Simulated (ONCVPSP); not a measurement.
# An ONCV potential for F, from input to tests

Aim: build the potential from the settings below, then test how well it stands in for the atom: other configurations, scattering, ghost states and the plane-wave cutoff that it needs.

The numbers are computed with ONCVPSP 4.0.1 (PBEsol, scalar-relativistic, spin-unpolarised reference atom).

**1. Settings**

Typed settings, in words:

```json
{"element": "fluorine (F, Z = 9)", "type": "optimised norm-conserving Vanderbilt (ONCV)", "frozen core": "[He]", "valence charge": "7", "reference configuration": "2s2 2p5", "partial waves": "2s: rc 0.70 bohr, ncon 3, nbas 7, qcut 10.3 1/bohr, local; 2p: rc 1.15 bohr, ncon 4, nbas 8, qcut 11.6 1/bohr, 2 projectors, debl 0.4 Ha; d scattering state at 0.12 Ha: rc 1.25 bohr, ncon 4, nbas 8, qcut 9.1 1/bohr, 3 projectors, debl 2.4 Ha", "local potential": "the s channel", "core correction": "Teter function, fcfact 2.5, rcfact 1.65"}
```

**2. Generation**

The input, F.dat:

```
# ATOM AND REFERENCE CONFIGURATION
# atsym  z   nc   nv     iexc    psfile
  F 9.00    1    2  -116133      upf
#
#   n    l    f
    1    0    2.00
    2    0    2.00
    2    1    5.00
#
# PSEUDOPOTENTIAL AND OPTIMIZATION
# lmax
    2
#
#   l,   rc,      ep,       ncon, nbas, qcut
    0    0.70    0.00    3    7   10.30
    1    1.15    0.00    4    8   11.60
    2    1.25    0.12    4    8    9.10
#
# LOCAL POTENTIAL
# lloc, lpopt,  rc(5),   dvloc0
    0    5    0.70    0.00
#
# VANDERBILT-KLEINMAN-BYLANDER PROJECTORs
# l, nproj, debl
    0    0    3.70
    1    2    0.40
    2    3    2.40
#
# MODEL CORE CHARGE
# icmod, fcfact, rcfact
    3    2.50    1.65
#
# LOG DERIVATIVE ANALYSIS
# epsh1, epsh2, depsh
   -3.00    5.00    0.02
#
# OUTPUT GRID
# rlmax, drl
    6.00    0.01
#
# TEST CONFIGURATIONS
# ncnf
    4
# nvcnf
#   n    l    f
    2
    2    0    2.00
    2    1    4.00
#
    2
    2    0    2.00
    2    1    3.00
#
    2
    2    0    2.00
    2    1    2.00
#
    2
    2    0    2.00
    2    1    4.50
#
```

Started as:

```
$ oncvpsp.x < F.dat > F.out
```

Output in F.out (without the consistency checks and plot data):

```text
ONCVPSP  (Optimized Norm-Conservinng Vanderbilt PSeudopotential)
scalar-relativistic version 4.0.1

#   n    l    f        energy (Ha)
    1    0    2.00    -2.4297297E+01
    2    0    2.00    -1.0922101E+00
    2    1    5.00    -4.0614829E-01

Reference configufation results
  iterations    20
  all-electron total energy (Ha)   -9.94479506D+01

Begin loop to  construct optimized pseudo wave functions
and semi-local pseudopoentials for all angular momenta

Calculating optimized projector #   1

 for l=   0

    Fraction of norm inside rc  0.269061
    Optimizing pswf for qcut=  10.29 a_B^-1,  ecut=  52.91 Ha
    Residual kinetic energy error=  6.65D-04 Ha

    Energy error per electron        Cutoff
         Ha          eV             Ha
         0.01000     0.27211       35.54
         0.00100     0.02721       50.42
         0.00010     0.00272      215.55
         0.00001     0.00027      382.23

WARNING wellstate: negative energy specified for n= 3 l=  1
WARNING scattering state with energy  0.25000000
WARNING will be used for the first projector

   Wellstate for l =  1  n =  3
     eigenvalue =   0.2500
     asymptotic potential =   0.7500
     half-point radius =  6.4632

Calculating optimized projector #   1

 for l=   1

    Fraction of norm inside rc  0.622456
    Optimizing pswf for qcut=  11.61 a_B^-1,  ecut=  67.42 Ha
    Residual kinetic energy error=  3.09D-06 Ha

    Energy error per electron        Cutoff
         Ha          eV             Ha
         0.01000     0.27211       37.59
         0.00100     0.02721       48.50
         0.00010     0.00272       56.85
         0.00001     0.00027       63.66

Calculating optimized projector #   2

 for l=   1

    Fraction of norm inside rc  0.055245
    Optimizing pswf for qcut=  11.61 a_B^-1,  ecut=  67.42 Ha
    Residual kinetic energy error=  5.79D-07 Ha

    Energy error per electron        Cutoff
         Ha          eV             Ha
         0.01000     0.27211       26.57
         0.00100     0.02721       40.11
         0.00010     0.00272       50.63
         0.00001     0.00027       59.14

   Wellstate for l =  2  n =  3
     eigenvalue =   0.1200
     asymptotic potential =   0.6200
     half-point radius = 18.1939

   Wellstate for l =  2  n =  4
     eigenvalue =   2.5200
     asymptotic potential =   3.0200
     half-point radius =  3.0035

   Wellstate for l =  2  n =  5
     eigenvalue =   4.9200
     asymptotic potential =   5.4200
     half-point radius =  2.8501

Calculating optimized projector #   1

 for l=   2

    Fraction of norm inside rc  0.000100
    Optimizing pswf for qcut=   9.11 a_B^-1,  ecut=  41.46 Ha
    Residual kinetic energy error=  2.05D-09 Ha

    Energy error per electron        Cutoff
         Ha          eV             Ha
         0.01000     0.27211        0.23
         0.00100     0.02721        0.49
         0.00010     0.00272        2.18
         0.00001     0.00027        8.17

Calculating optimized projector #   2

 for l=   2

    Fraction of norm inside rc  0.131514
    Optimizing pswf for qcut=   9.11 a_B^-1,  ecut=  41.46 Ha
    Residual kinetic energy error=  1.82D-05 Ha

    Energy error per electron        Cutoff
         Ha          eV             Ha
         0.01000     0.27211       15.48
         0.00100     0.02721       26.24
         0.00010     0.00272       35.64
         0.00001     0.00027       43.94

Calculating optimized projector #   3

 for l=   2

    Fraction of norm inside rc  0.131587
    Optimizing pswf for qcut=   9.11 a_B^-1,  ecut=  41.46 Ha
    Residual kinetic energy error=  1.22D-04 Ha

    Energy error per electron        Cutoff
         Ha          eV             Ha
         0.01000     0.27211       22.49
         0.00100     0.02721       33.15
         0.00010     0.00272       42.16
         0.00001     0.00027       66.31

Construct Vanderbilt / Kleinmman-Bylander projectors

B matrix Hermiticity error, ll=   1
   1   2    2.3685E-05

  Orthonormal projector coefficients -1.4314E+01 -1.7255E+00

B matrix Hermiticity error, ll=   2
   1   2    1.2013E-06
   1   3   -3.3369E-06
   2   3    8.6770E-05

  Orthonormal projector coefficients -2.1523E+01 -3.5575E+00 -9.0461E-01

Model core correction analysis
  based on d2Exc/dn_idn_j

d2excae - all-electron derivatives

   -5.397148D-02   -4.678444D-02
   -4.678586D-02   -4.581558D-02

d2excps - pseudofunction derivatives with no core correction

   -5.316027D-02   -4.907069D-02
   -4.907139D-02   -4.743019D-02

rms 2nd derivative error    1.851728E-03

rmatch, rhocmatch    0.3276   18.6627

Teter function model core charge with specified parameters

d2excps - pseudofunction derivatives with core correction

   -5.207528D-02   -4.758499D-02
   -4.758596D-02   -4.551857D-02

rms 2nd derivative error    1.114093E-03

Pseudoatom total energy  -23.997845

Diagnostic tests using Vanderbilt-Kleinman-Bylander pseudopotentials
  1 or more projectors used as specified by nproj input data

   l    rcore       rmatch      e in        delta e   norm test  slope test

   0   0.7004018   0.7216675  -1.0922101   0.0000079   1.0000129   0.9996510

   1   1.1507464   1.1856856  -0.4061483  -0.0000073   1.0000507   1.0000662
   1   1.1507464   1.1856856   0.2500000  -0.0000031   1.0001094   1.0001094

   2   1.2512710   1.2892623   0.1200000   0.0000013   1.0000455   1.0000455
   2   1.2512710   1.2892623   2.5200000   0.0000187   1.0001028   1.0001028
   2   1.2512710   1.2892623   4.9200000  -0.0000307   1.0002167   1.0002167

 Testing for bound ghosts
   n   l    E NL Schr. Eq   E Basis Diag.   E Cutoff

   2   1       -0.406156       -0.394112    227.98

 Testing for highly-localized positive-energy ghosts
       l    <radius>/rc     E Basis Diag.   E Cutoff

Test configuration 0

   n   l     f        eae           eps        diff
   1   0  2.0000  -24.29729709
   2   0  2.0000   -1.09221012   -1.09220221    7.91D-06
   2   1  5.0000   -0.40614829   -0.40615560   -7.30D-06

    Total energies and differences
      AE_ref= -9.94479506D+01  AE_tst= -9.94479506D+01  dif=  0.00D+00
      PS_ref= -2.39978455D+01  PS_tst= -2.39978455D+01  dif=  1.42D-14
      PSP excitation error= -1.42D-14

Test configuration 1

   n   l     f        eae           eps        diff
   1   0  2.0000  -25.05871057
   2   0  2.0000   -1.73391728   -1.73403388   -1.17D-04
   2   1  4.0000   -1.03707069   -1.03596387    1.11D-03

    Total energies and differences
      AE_ref= -9.94479506D+01  AE_tst= -9.87380723D+01  dif=  7.10D-01
      PS_ref= -2.39978455D+01  PS_tst= -2.32883126D+01  dif=  7.10D-01
      PSP excitation error=  3.45D-04

Test configuration 2

   n   l     f        eae           eps        diff
   1   0  2.0000  -26.01773783
   2   0  2.0000   -2.48991970   -2.48896428    9.55D-04
   2   1  3.0000   -1.79621314   -1.79102492    5.19D-03

    Total energies and differences
      AE_ref= -9.94479506D+01  AE_tst= -9.73313756D+01  dif=  2.12D+00
      PS_ref= -2.39978455D+01  PS_tst= -2.18843532D+01  dif=  2.11D+00
      PSP excitation error=  3.08D-03

Test configuration 3

   n   l     f        eae           eps        diff
   1   0  2.0000  -27.15917811
   2   0  2.0000   -3.34176194   -3.33704922    4.71D-03
   2   1  2.0000   -2.66750771   -2.65269118    1.48D-02

    Total energies and differences
      AE_ref= -9.94479506D+01  AE_tst= -9.51084546D+01  dif=  4.34D+00
      PS_ref= -2.39978455D+01  PS_tst= -1.96707611D+01  dif=  4.33D+00
      PSP excitation error=  1.24D-02

Test configuration 4

   n   l     f        eae           eps        diff
   1   0  2.0000  -24.65183087
   2   0  2.0000   -1.39705573   -1.39718388   -1.28D-04
   2   1  4.5000   -0.70409978   -0.70378775    3.12D-04

    Total energies and differences
      AE_ref= -9.94479506D+01  AE_tst= -9.91719592D+01  dif=  2.76D-01
      PS_ref= -2.39978455D+01  PS_tst= -2.37218950D+01  dif=  2.76D-01
      PSP excitation error=  4.09D-05
```

Wall time 3.1 s (1 thread of Intel Xeon 6975P-C, shared host).

The projector energies used in the p channel were -0.406, 0.250 Ha; the program set a typed value aside.

All-electron and pseudo partial waves u(r) = r·R(r), from the program's wave files:

```csv
r (bohr),2p AE,2p PS
0.062,0.0626,0.0273
0.125,0.1955,0.1069
0.188,0.3454,0.2272
0.250,0.4846,0.3694
0.312,0.6050,0.5175
0.375,0.7048,0.6574
0.438,0.7819,0.7740
0.500,0.8370,0.8588
0.562,0.8741,0.9129
0.625,0.8959,0.9395
0.688,0.9046,0.9435
0.750,0.9029,0.9322
0.812,0.8931,0.9118
0.875,0.8769,0.8866
0.938,0.8558,0.8597
1.000,0.8315,0.8326
1.062,0.8049,0.8050
1.125,0.7762,0.7761
1.188,0.7464,0.7464
1.250,0.7167,0.7166
1.312,0.6868,0.6867
1.375,0.6566,0.6566
1.438,0.6269,0.6269
1.500,0.5983,0.5982
1.562,0.5703,0.5703
1.625,0.5428,0.5428
```

Densities times 4π (e/bohr³); a dash where the program caps the true core:

```csv
r (bohr),pseudo valence,true core,model core
0.062,3.23,–,44.75
0.188,10.23,–,31.69
0.312,17.84,24.32,15.68
0.438,20.63,3.037,4.987
0.562,18.32,0.4087,0.9233
0.688,13.71,0.05473,0.06275
0.812,9.457,0.007716,1.565e-05
0.938,6.353,0.001076,0.0007891
1.062,4.303,0.000158,9.89e-06
1.188,2.899,2.283e-05,4.427e-05
1.312,1.966,3.435e-06,3.236e-06
1.438,1.33,5.376e-07,4.275e-06
1.562,0.9091,1e-07,1.024e-06
```

**3. The configuration tests of the same run**

Energies count from the reference configuration 2s2 2p5; the error is all-electron less pseudo.

```csv
valence configuration,charge,ΔE all-electron (eV),error AE − PS (meV)
2s2 2p4,+1,19.317,+9.4
2s2 2p3,+2,57.595,+84
2s2 2p2,+3,118.083,+337
2s2 2p4.5,+0.5,7.510,+1.1
```

**4. Does it scatter like the atom?**

Taken from the files of the generation run. The phase is arctan(r·R′/R) of the radial function R, unwrapped, with energies in Ha. A pole is an energy at which the radial function vanishes at the test radius. The pseudo phase is shifted by a multiple of π to meet the all-electron one at the reference energy. Levels narrower than the energy grid can be missing from the poles. The last column is the largest difference on the grid between −0.5 and +0.5 Ha.

| channel | radius (bohr) | reference (Ha) | poles AE | poles PS | energies with phases within 0.05 rad (Ha) | largest difference near zero (rad) |
| --- | --- | --- | --- | --- | --- | --- |
| s | 0.71 | -1.09 | none | none | the whole range | 0.001 |
| p | 1.16 | -0.41 | 1.16 | 1.16 | the whole range | 0.000 |
| d | 1.27 | 0.12 | none | none | the whole range | 0.000 |

Phases (rad) along the scan:

```
E (Ha)    s AE    s PS    d AE    d PS
 -2.98  -0.158  -0.162   1.208   1.208
 -2.54  -0.291  -0.293   1.183   1.183
 -2.10  -0.419  -0.420   1.153   1.153
 -1.66  -0.539  -0.540   1.116   1.116
 -1.22  -0.650  -0.650   1.070   1.070
 -0.78  -0.749  -0.749   1.012   1.012
 -0.34  -0.837  -0.837   0.934   0.934
  0.10  -0.915  -0.916   0.828   0.828
  0.54  -0.983  -0.985   0.678   0.678
  0.98  -1.044  -1.046   0.461   0.461
  1.42  -1.097  -1.100   0.156   0.156
  1.86  -1.144  -1.148  -0.217  -0.217
  2.30  -1.186  -1.191  -0.574  -0.574
  2.74  -1.223  -1.230  -0.848  -0.848
  3.18  -1.257  -1.264  -1.041  -1.041
  3.62  -1.287  -1.296  -1.176  -1.176
  4.06  -1.315  -1.325  -1.274  -1.274
  4.50  -1.340  -1.351  -1.347  -1.347
  4.94  -1.363  -1.375  -1.405  -1.405
```

**5. Convergence and ghost test**

Read off the output, the cutoffs (Ha) at which the residual kinetic energy of the hardest occupied pseudo-wave falls to 1 and 0.1 mHa per electron: 50 Ha and 216 Ha.

The program's own ghost test: no bound ghost flagged; no localised positive-energy state flagged.

Cutoff (Ha) at which the first wave of each channel reaches a given error (Ha per electron):

| error | s | p | d |
| --- | --- | --- | --- |
| 1.0e-02 | 35.5 | 37.6 | 0.2 |
| 3.2e-03 | 43.1 | 43.5 | 0.4 |
| 1.0e-03 | 50.4 | 48.5 | 0.5 |
| 3.2e-04 | 80.5 | 52.8 | 1.0 |
| 1.0e-04 | 215.6 | 56.8 | 2.2 |
| 3.2e-05 | 274.5 | 60.4 | 4.4 |
| 1.0e-05 | 382.2 | 63.7 | 8.2 |

**6. Outcome**

| quantity | value |
| --- | --- |
| cutoffs for 1 and 0.1 mHa per electron, occupied waves | 50 Ha and 216 Ha |
| bound ghosts | none found |
| GHOST(+) flags | none |
| largest test error (AE − PS) | +337 meV, for 2s2 2p2 |
| largest phase difference near zero energy, channels read | 0.001 rad |
| rms error of d²Exc/dn², without and with the model core | 1.85 and 1.11 mHa |
| projector energies reset by the program | p: -0.406, 0.250 Ha |

**Reading.** By total energies transferability is fair for so large an energy: the largest error is 337 meV on 118.1 eV, for 2s2 2p2. By its cutoff, 50 Ha for the looser tolerance, it is hard. The program's ghost test flags no bound state. Near zero energy the phases of the channels with partial waves agree within 0.001 rad. These are tests on the free atom; a crystal test is still owed.
